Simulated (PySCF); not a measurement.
# TcI₆ (-2): ligand-field states, part 2 of 3

PySCF 2.14.0. Atoms count from 0. Earlier steps stand in the parts before.

## 4. Ligand-field states: state-averaged CASSCF (polar angle and twist at [59, 60]°) in water

What the job is given:

```
{"job": {"kind": "lf", "basis": {"metal": "x2c-TZVPall", "ligand": "x2c-SVPall"}, "nevpt": true, "solvent": "water", "reuse": true}, "charge": -2, "metal": "Tc", "open_shell": "d3"}
Tc     0.000000     0.000000     0.000000
I      2.007999    -1.159319     1.393178
I      0.000000     2.318638     1.393178
I     -2.007999    -1.159319     1.393178
I      2.007999     1.159319    -1.393178
I     -2.007999     1.159319    -1.393178
I     -0.000000    -2.318638    -1.393178
```

With the program's defaults for keys left out, this is: state-averaged CASSCF of the metal d shell, SC-NEVPT2 on the averaged canonical orbitals, state-interaction spin-orbit coupling.

Output:

```text
basis functions 279, electrons 363, active (3e, 5o)
start from the orbitals of the previous structure
stage 1: DIIS on the effective Fock matrix, level shift 0.30
cycle   1  E = -46948.9764527101  dE = -4.695e+04  max|g| = 1.621e+01
cycle   2  E = -46954.1004858347  dE = -5.124e+00  max|g| = 5.593e-01
cycle   3  E = -46954.7138584306  dE = -6.134e-01  max|g| = 7.342e-01
cycle   4  E = -46955.7629177676  dE = -1.049e+00  max|g| = 1.721e-01
cycle   5  E = -46955.8298747385  dE = -6.696e-02  max|g| = 7.581e-02
cycle   6  E = -46955.8435342816  dE = -1.366e-02  max|g| = 9.793e-02
cycle   7  E = -46955.8421815834  dE =  1.353e-03  max|g| = 1.260e-01
cycle   8  E = -46955.8517962149  dE = -9.615e-03  max|g| = 5.271e-02
cycle   9  E = -46955.8486860114  dE =  3.110e-03  max|g| = 4.998e-02
cycle  10  E = -46955.8242223190  dE =  2.446e-02  max|g| = 1.186e-01
cycle  11  E = -46955.7285695527  dE =  9.565e-02  max|g| = 2.959e-01
cycle  12  E = -46955.4558841194  dE =  2.727e-01  max|g| = 5.911e-01
cycle  13  E = -46955.0955788851  dE =  3.603e-01  max|g| = 8.557e-01
cycle  14  E = -46954.8531712778  dE =  2.424e-01  max|g| = 9.943e-01
cycle  15  E = -46954.6961880227  dE =  1.570e-01  max|g| = 1.076e+00
stage 2: quasi-Newton rotations from the point of smallest gradient
cycle  18  E = -46955.8524526532  dE = -3.767e-03  max|g| = 3.353e-02
cycle  19  E = -46955.8563369877  dE = -3.884e-03  max|g| = 1.375e-02
cycle  20  E = -46955.8570804213  dE = -7.434e-04  max|g| = 1.043e-02
cycle  21  E = -46955.8572329187  dE = -1.525e-04  max|g| = 2.232e-03
cycle  22  E = -46955.8572480128  dE = -1.509e-05  max|g| = 6.194e-04
cycle  23  E = -46955.8572500001  dE = -1.987e-06  max|g| = 2.232e-04
cycle  24  E = -46955.8572502219  dE = -2.218e-07  max|g| = 1.109e-04
cycle  25  E = -46955.8572502715  dE = -4.966e-08  max|g| = 2.982e-05
cycle  26  E = -46955.8572502769  dE = -5.348e-09  max|g| = 9.938e-06
converged average energy = -46955.8572502769

 mult deg   label        CASSCF/cm-1   NEVPT2/cm-1
   4   1   4A2g                0.0           0.0
   2   2   2Eg             12743.5       11551.0
   2   1   2A2g            12914.9       11574.5
   2   2   2Eg             13534.0       12028.1
   2   2   2Eg             20201.2       18561.7
   2   1   2A1g            21078.5       19085.0
   4   2   4Eg             22462.3       32396.9
   4   1   4A1g            22466.4       32467.1
   4   2   4Eg             27788.1       36140.0
   4   1   4A2g            28417.7       36425.2
   2   2   2Eg             31351.1       39427.8
   2   1   2A1g            31243.4       39564.6
   2   1   2A1g            32095.6       41024.3
   2   1   2A2g            33423.2       41516.6
   2   2   2Eg             33443.7       41574.9
   2   1   2A2g            36000.6       43127.2
   2   2   2Eg             35851.0       43155.1
   2   2   2Eg             35410.3       43198.4
   2   1   2A1g            40691.8       45802.3
   2   2   2Eg             40829.4       46045.8
   2   1   2A2g            42346.8       47746.2
   2   2   2Eg             52310.5       55362.6
   4   1   4A2g            49638.9       61173.9
   4   2   4Eg             50932.9       61456.2
   2   1   2A1g            57578.0       66061.9
   2   2   2Eg             57057.6       66160.0
   2   2   2Eg             57594.0       66461.4
   2   1   2A2g            56940.1       66542.6
   2   2   2Eg             61232.3       67962.8
   2   1   2A2g            61218.1       67968.4
   2   1   2A1g            70051.1       72805.9
   2   2   2Eg             70867.9       73049.0
   2   2   2Eg             88737.0       86727.7

spin-orbit levels / cm-1
      0.00  x2  4A2g 1.00
     15.44  x2  4A2g 1.00
  11444.25  x2  2Eg 0.68 2A2g 0.29
  11576.09  x2  2Eg 0.96 2Eg 0.03
  11623.72  x2  2A2g 0.69 2Eg 0.31
  11969.56  x2  2Eg 0.95 2Eg 0.03
  12079.09  x2  2Eg 0.97
  18740.60  x2  2Eg 0.94 2A1g 0.05
  18812.29  x2  2Eg 0.97
  19310.83  x2  2A1g 0.93 2Eg 0.05
  31996.85  x2  4Eg 0.68 4A1g 0.31
  32200.66  x2  4Eg 0.91 4A1g 0.06
  32206.22  x2  4Eg 0.55 4A1g 0.43
  32510.87  x2  4Eg 0.85 4A1g 0.11 4Eg 0.03
  32623.41  x2  4A1g 0.52 4Eg 0.45
  32714.48  x2  4A1g 0.53 4Eg 0.46
  35843.85  x2  4Eg 0.77 4A2g 0.20
  36116.66  x2  4Eg 0.92 4A2g 0.05
  36164.76  x2  4Eg 0.65 4A2g 0.33
  36418.91  x2  4Eg 0.94
  36619.12  x2  4A2g 0.65 4Eg 0.32
  36650.55  x2  4A2g 0.69 4Eg 0.28
  39372.12  x2  2Eg 0.88 2A1g 0.09
  39400.37  x2  2Eg 0.95
  39556.15  x2  2A1g 0.85 2Eg 0.09
  40729.02  x2  2Eg 0.38 2A1g 0.37 2A2g 0.23
  41390.46  x2  2A1g 0.61 2Eg 0.22 2A2g 0.16
  41937.54  x2  2Eg 0.98
  41997.90  x2  2A2g 0.59 2Eg 0.39
  43121.23  x2  2A2g 0.54 2Eg 0.41
```

Run time: 5.4 min. Hardware: 1 thread of Arm Neoverse N1, shared host; peak memory 0.73 GiB.

Warnings kept with the result: an active orbital is not mainly the metal shell.

An active orbital is only 58 % metal, under the run's own bar for a metal shell, so levels, ζ, ground spin and magnetism of this run may not be those of the metal's shell and are not read here.

## 5. Ligand-field states: state-averaged CASSCF (polar angle and twist at [54.7356, 45]°) in water

What the job is given:

```
{"job": {"kind": "lf", "basis": {"metal": "x2c-TZVPall", "ligand": "x2c-SVPall"}, "nevpt": true, "solvent": "water", "reuse": true}, "charge": -2, "metal": "Tc", "open_shell": "d3"}
Tc     0.000000     0.000000     0.000000
I      2.040502    -0.845203     1.561733
I     -0.288283     2.189728     1.561733
I     -1.752218    -1.344524     1.561733
I      2.040502     0.845203    -1.561733
I     -1.752218     1.344524    -1.561733
I     -0.288283    -2.189728    -1.561733
```

Level: state-averaged CASSCF of the metal d shell, SC-NEVPT2 on the averaged canonical orbitals, state-interaction spin-orbit coupling.

Output:

```text
basis functions 279, electrons 363, active (3e, 5o)
start from the orbitals of the previous structure
stage 1: DIIS on the effective Fock matrix, level shift 0.30
cycle   1  E = -46950.2710379081  dE = -4.695e+04  max|g| = 8.733e+00
cycle   2  E = -46954.4184279401  dE = -4.147e+00  max|g| = 5.226e-01
cycle   3  E = -46955.0113555985  dE = -5.929e-01  max|g| = 5.583e-01
cycle   4  E = -46955.6395795711  dE = -6.282e-01  max|g| = 3.984e-01
cycle   5  E = -46955.5834940829  dE =  5.609e-02  max|g| = 5.375e-01
cycle   6  E = -46955.5478201411  dE =  3.567e-02  max|g| = 5.892e-01
cycle   7  E = -46955.4781251934  dE =  6.969e-02  max|g| = 6.587e-01
cycle   8  E = -46955.6780712182  dE = -1.999e-01  max|g| = 4.247e-01
cycle   9  E = -46955.8443667786  dE = -1.663e-01  max|g| = 5.882e-02
cycle  10  E = -46955.8490822329  dE = -4.715e-03  max|g| = 1.103e-01
cycle  11  E = -46955.8467829732  dE =  2.299e-03  max|g| = 1.420e-01
cycle  12  E = -46955.8545455358  dE = -7.763e-03  max|g| = 9.725e-02
cycle  13  E = -46955.8568060807  dE = -2.261e-03  max|g| = 5.036e-02
cycle  14  E = -46955.8570656463  dE = -2.596e-04  max|g| = 5.120e-02
cycle  15  E = -46955.8560350420  dE =  1.031e-03  max|g| = 5.731e-02
stage 2: quasi-Newton rotations from the point of smallest gradient
cycle  17  E = -46955.8591572327  dE = -2.351e-03  max|g| = 5.329e-02
cycle  18  E = -46955.8640666259  dE = -4.909e-03  max|g| = 1.673e-02
cycle  19  E = -46955.8646073244  dE = -5.407e-04  max|g| = 4.893e-03
cycle  20  E = -46955.8647578473  dE = -1.505e-04  max|g| = 2.313e-03
cycle  21  E = -46955.8647707715  dE = -1.292e-05  max|g| = 6.351e-04
cycle  22  E = -46955.8647736913  dE = -2.920e-06  max|g| = 2.159e-04
cycle  23  E = -46955.8647739447  dE = -2.535e-07  max|g| = 1.268e-04
cycle  24  E = -46955.8647740046  dE = -5.992e-08  max|g| = 3.076e-05
cycle  25  E = -46955.8647740104  dE = -5.712e-09  max|g| = 1.442e-05
cycle  26  E = -46955.8647740113  dE = -9.823e-10  max|g| = 3.896e-06
converged average energy = -46955.8647740113

 mult deg   label        CASSCF/cm-1   NEVPT2/cm-1
   4   1   4A2                 0.0           0.0
   2   2   2E              12292.7       11059.6
   2   2   2E              12979.0       11363.9
   2   1   2A2             13167.5       11763.8
   2   1   2A1             19295.3       17538.4
   2   2   2E              20155.8       18593.8
   4   1   4A1             21327.0       29970.0
   4   2   4E              21655.4       30704.5
   4   1   4A2             26224.7       33443.6
   4   2   4E              27327.2       34778.3
   2   1   2A1             30193.9       37076.1
   2   2   2E              30505.0       37530.2
   2   1   2A1             31131.1       38918.4
   2   1   2A2             32425.1       39430.6
   2   2   2E              32523.2       39502.9
   2   1   2A2             34524.7       40694.3
   2   2   2E              34463.7       41203.5
   2   2   2E              34995.8       41285.1
   2   2   2E              39470.8       43547.4
   2   1   2A1             39768.4       44329.7
   2   1   2A2             41151.8       45572.4
   2   2   2E              50697.8       52823.1
   4   1   4A2             47601.6       57087.5
   4   1   4F              48156.5       58183.8
   4   1   4F              48159.7       58186.3
   2   2   2E              54828.0       62634.1
   2   1   2A2             54367.4       62661.3
   2   1   2A1             55117.6       62784.9
   2   2   2E              55350.3       63384.3
   2   2   2E              58711.3       64475.6
   2   1   2A2             58925.7       64706.4
   2   1   2A1             67955.1       69177.1
   2   1   2D              68318.5       69701.2
   2   1   2D              68321.5       69705.4
   2   2   2E              84211.8       82350.9

spin-orbit levels / cm-1
      0.00  x2  4A2 1.00
      2.11  x2  4A2 1.00
  10984.08  x2  2E 0.91 2E 0.08
  11085.13  x2  2E 0.99
  11325.30  x2  2E 0.91 2E 0.08
  11395.71  x2  2E 0.96
  11757.31  x2  2A2 0.96 2E 0.03
  17730.21  x2  2A1 0.98
  18671.04  x2  2E 0.99
  18864.56  x2  2E 0.98
  29858.31  x2  4A1 0.86 4E 0.14
  29879.76  x2  4A1 0.95
  30459.87  x2  4E 0.96
  30638.13  x2  4E 0.88 4A1 0.10
  30755.07  x2  4E 0.95
  30933.11  x2  4E 0.98
  33419.87  x2  4A2 0.93 4E 0.05
  33507.84  x2  4A2 0.95
  34648.25  x2  4E 0.95
  34811.99  x2  4E 0.95
  34925.68  x2  4E 0.96
  34994.03  x2  4E 0.97
  37059.77  x2  2A1 0.96
  37417.85  x2  2E 0.97
  37581.73  x2  2E 0.95
  38726.85  x2  2A1 0.45 2E 0.30 2A2 0.21
  39276.01  x2  2A1 0.52 2E 0.26 2A2 0.21
  39780.96  x2  2E 0.98
  39841.12  x2  2A2 0.56 2E 0.41
  40815.78  x2  2A2 0.92
```

Wall time 5.2 min (1 thread of Arm Neoverse N1, shared host); peak memory 0.72 GiB.

Warnings kept with the result: an active orbital is not mainly the metal shell.

An active orbital is only 58 % metal, under the run's own bar for a metal shell, so levels, ζ, ground spin and magnetism of this run may not be those of the metal's shell and are not read here.

## 6. Ligand-field states: state-averaged CASSCF (polar angle and twist at [52, 30]°) in water

What the job is given:

```
{"job": {"kind": "lf", "basis": {"metal": "x2c-TZVPall", "ligand": "x2c-SVPall"}, "nevpt": true, "solvent": "water", "reuse": true}, "charge": -2, "metal": "Tc", "open_shell": "d3"}
Tc     0.000000     0.000000     0.000000
I      2.058938    -0.551691     1.665364
I     -0.551691     2.058938     1.665364
I     -1.507247    -1.507247     1.665364
I      2.058938     0.551691    -1.665364
I     -1.507247     1.507247    -1.665364
I     -0.551691    -2.058938    -1.665364
```

With the program's defaults for keys left out, this is: state-averaged CASSCF of the metal d shell, SC-NEVPT2 on the averaged canonical orbitals, state-interaction spin-orbit coupling.

Output:

```text
basis functions 279, electrons 363, active (3e, 5o)
start from the orbitals of the previous structure
stage 1: DIIS on the effective Fock matrix, level shift 0.30
cycle   1  E = -46951.4267907099  dE = -4.695e+04  max|g| = 4.960e+00
cycle   2  E = -46955.3804233240  dE = -3.954e+00  max|g| = 4.747e-01
cycle   3  E = -46955.7541235585  dE = -3.737e-01  max|g| = 1.874e-01
cycle   4  E = -46954.8792922089  dE =  8.748e-01  max|g| = 4.109e-01
cycle   5  E = -46954.8448640524  dE =  3.443e-02  max|g| = 4.384e-01
cycle   6  E = -46954.8155654095  dE =  2.930e-02  max|g| = 5.217e-01
cycle   7  E = -46954.7701243316  dE =  4.544e-02  max|g| = 6.044e-01
cycle   8  E = -46954.6209149505  dE =  1.492e-01  max|g| = 7.823e-01
cycle   9  E = -46954.2627959050  dE =  3.581e-01  max|g| = 1.025e+00
cycle  10  E = -46953.7985408602  dE =  4.643e-01  max|g| = 1.089e+00
cycle  11  E = -46953.5621229633  dE =  2.364e-01  max|g| = 1.283e+00
cycle  12  E = -46953.3970019749  dE =  1.651e-01  max|g| = 1.330e+00
cycle  13  E = -46953.5222872473  dE = -1.253e-01  max|g| = 1.224e+00
cycle  14  E = -46954.0007274735  dE = -4.784e-01  max|g| = 1.014e+00
cycle  15  E = -46954.4325250235  dE = -4.318e-01  max|g| = 9.518e-01
stage 2: quasi-Newton rotations from the point of smallest gradient
cycle  17  E = -46955.8256963880  dE = -7.157e-02  max|g| = 1.544e-01
cycle  19  E = -46955.8458475160  dE = -2.015e-02  max|g| = 6.482e-02
cycle  20  E = -46955.8507012451  dE = -4.854e-03  max|g| = 4.301e-03
cycle  21  E = -46955.8509061303  dE = -2.049e-04  max|g| = 2.331e-03
cycle  22  E = -46955.8509554927  dE = -4.936e-05  max|g| = 9.415e-04
cycle  23  E = -46955.8509608642  dE = -5.372e-06  max|g| = 3.841e-04
cycle  24  E = -46955.8509624187  dE = -1.555e-06  max|g| = 1.157e-04
cycle  25  E = -46955.8509625218  dE = -1.030e-07  max|g| = 3.534e-05
cycle  26  E = -46955.8509625323  dE = -1.051e-08  max|g| = 1.285e-05
cycle  27  E = -46955.8509625331  dE = -8.513e-10  max|g| = 5.676e-06
converged average energy = -46955.8509625331

 mult deg   label        CASSCF/cm-1   NEVPT2/cm-1
   4   1   4A2                 0.0           0.0
   2   2   2E              12009.1        8198.0
   2   2   2E              11041.4        9460.7
   2   1   2A2             13288.6       11824.1
   2   1   2A1             16440.8       14885.6
   2   2   2E              20590.6       20813.6
   4   1   4A1             18825.0       25688.4
   4   2   4E              19559.0       27160.8
   4   1   4A2             21566.0       27835.4
   2   1   2A1             27643.0       32768.9
   2   2   2E              27652.2       32796.5
   4   1   4P              26258.1       33269.1
   4   1   4P              26260.3       33273.1
   2   2   2E              30256.4       34549.5
   2   1   2A2             30029.1       35044.7
   2   1   2A1             29215.4       35410.0
   2   1   2A2             30800.0       36235.6
   2   2   2E              32586.6       38671.0
   2   2   2E              33873.5       39229.2
   2   2   2E              36123.9       39712.8
   2   1   2A1             37640.6       41881.5
   2   1   2A2             38608.0       42345.3
   2   1   2D              46881.6       48168.5
   2   1   2D              46883.8       48172.1
   4   1   4A2             42859.8       50027.7
   4   2   4E              43439.1       53069.6
   2   1   2A2             49221.4       55810.8
   2   2   2E              50322.1       55940.9
   2   1   2A1             50675.4       57263.8
   2   2   2E              51608.5       58664.7
   2   2   2E              53659.2       58826.8
   2   1   2A2             54589.4       59397.0
   2   1   2A1             62991.3       62560.1
   2   2   2E              63215.8       63920.7
   2   1   2D              77173.5       74898.0
   2   1   2D              77171.3       74898.3

spin-orbit levels / cm-1
      0.00  x2  4A2 1.00
      4.88  x2  4A2 1.00
   8018.80  x2  2E 0.98
   8368.21  x2  2E 0.99
   9454.81  x2  2E 0.98
   9510.24  x2  2E 1.00
  11790.46  x2  2A2 0.98
  15026.70  x2  2A1 0.97
  20702.52  x2  2E 1.00
  21066.55  x2  2E 0.99
  25596.98  x2  4A1 0.95 4A2 0.05
  25674.03  x2  4A1 0.98
  26943.74  x2  4E 0.96 4A2 0.03
  27062.83  x2  4E 0.96
  27189.54  x2  4E 0.95 4A2 0.04
  27376.02  x2  4E 0.99
  27910.88  x2  4A2 0.93 4E 0.06
  27992.68  x2  4A2 0.91 4A1 0.05 4E 0.04
  32525.76  x2  2E 0.93
  32641.31  x2  2A1 0.79 4P 0.09 4P 0.09
  32977.37  x2  2E 0.83 4P 0.07 4P 0.07
  33193.33  x2  4P 0.47 4P 0.46
  33272.79  x2  4P 0.42 4P 0.39 2A1 0.15
  33369.27  x2  4P 0.42 4P 0.40 2E 0.15
  33473.02  x2  4P 0.48 4P 0.47 2E 0.04
  34558.39  x2  2E 0.78 2A2 0.16
  34621.00  x2  2E 0.95
  35148.28  x2  2A2 0.75 2E 0.18 2A1 0.05
  35528.17  x2  2A1 0.90 2A2 0.07
  36331.29  x2  2A2 0.97
```

Run time: 5.3 min. Hardware: 1 thread of Arm Neoverse N1, shared host; peak memory 0.71 GiB.

Warnings kept with the result: an active orbital is not mainly the metal shell.

An active orbital is only 57 % metal, under the run's own bar for a metal shell, so levels, ζ, ground spin and magnetism of this run may not be those of the metal's shell and are not read here.

[end of part 2 of 3]
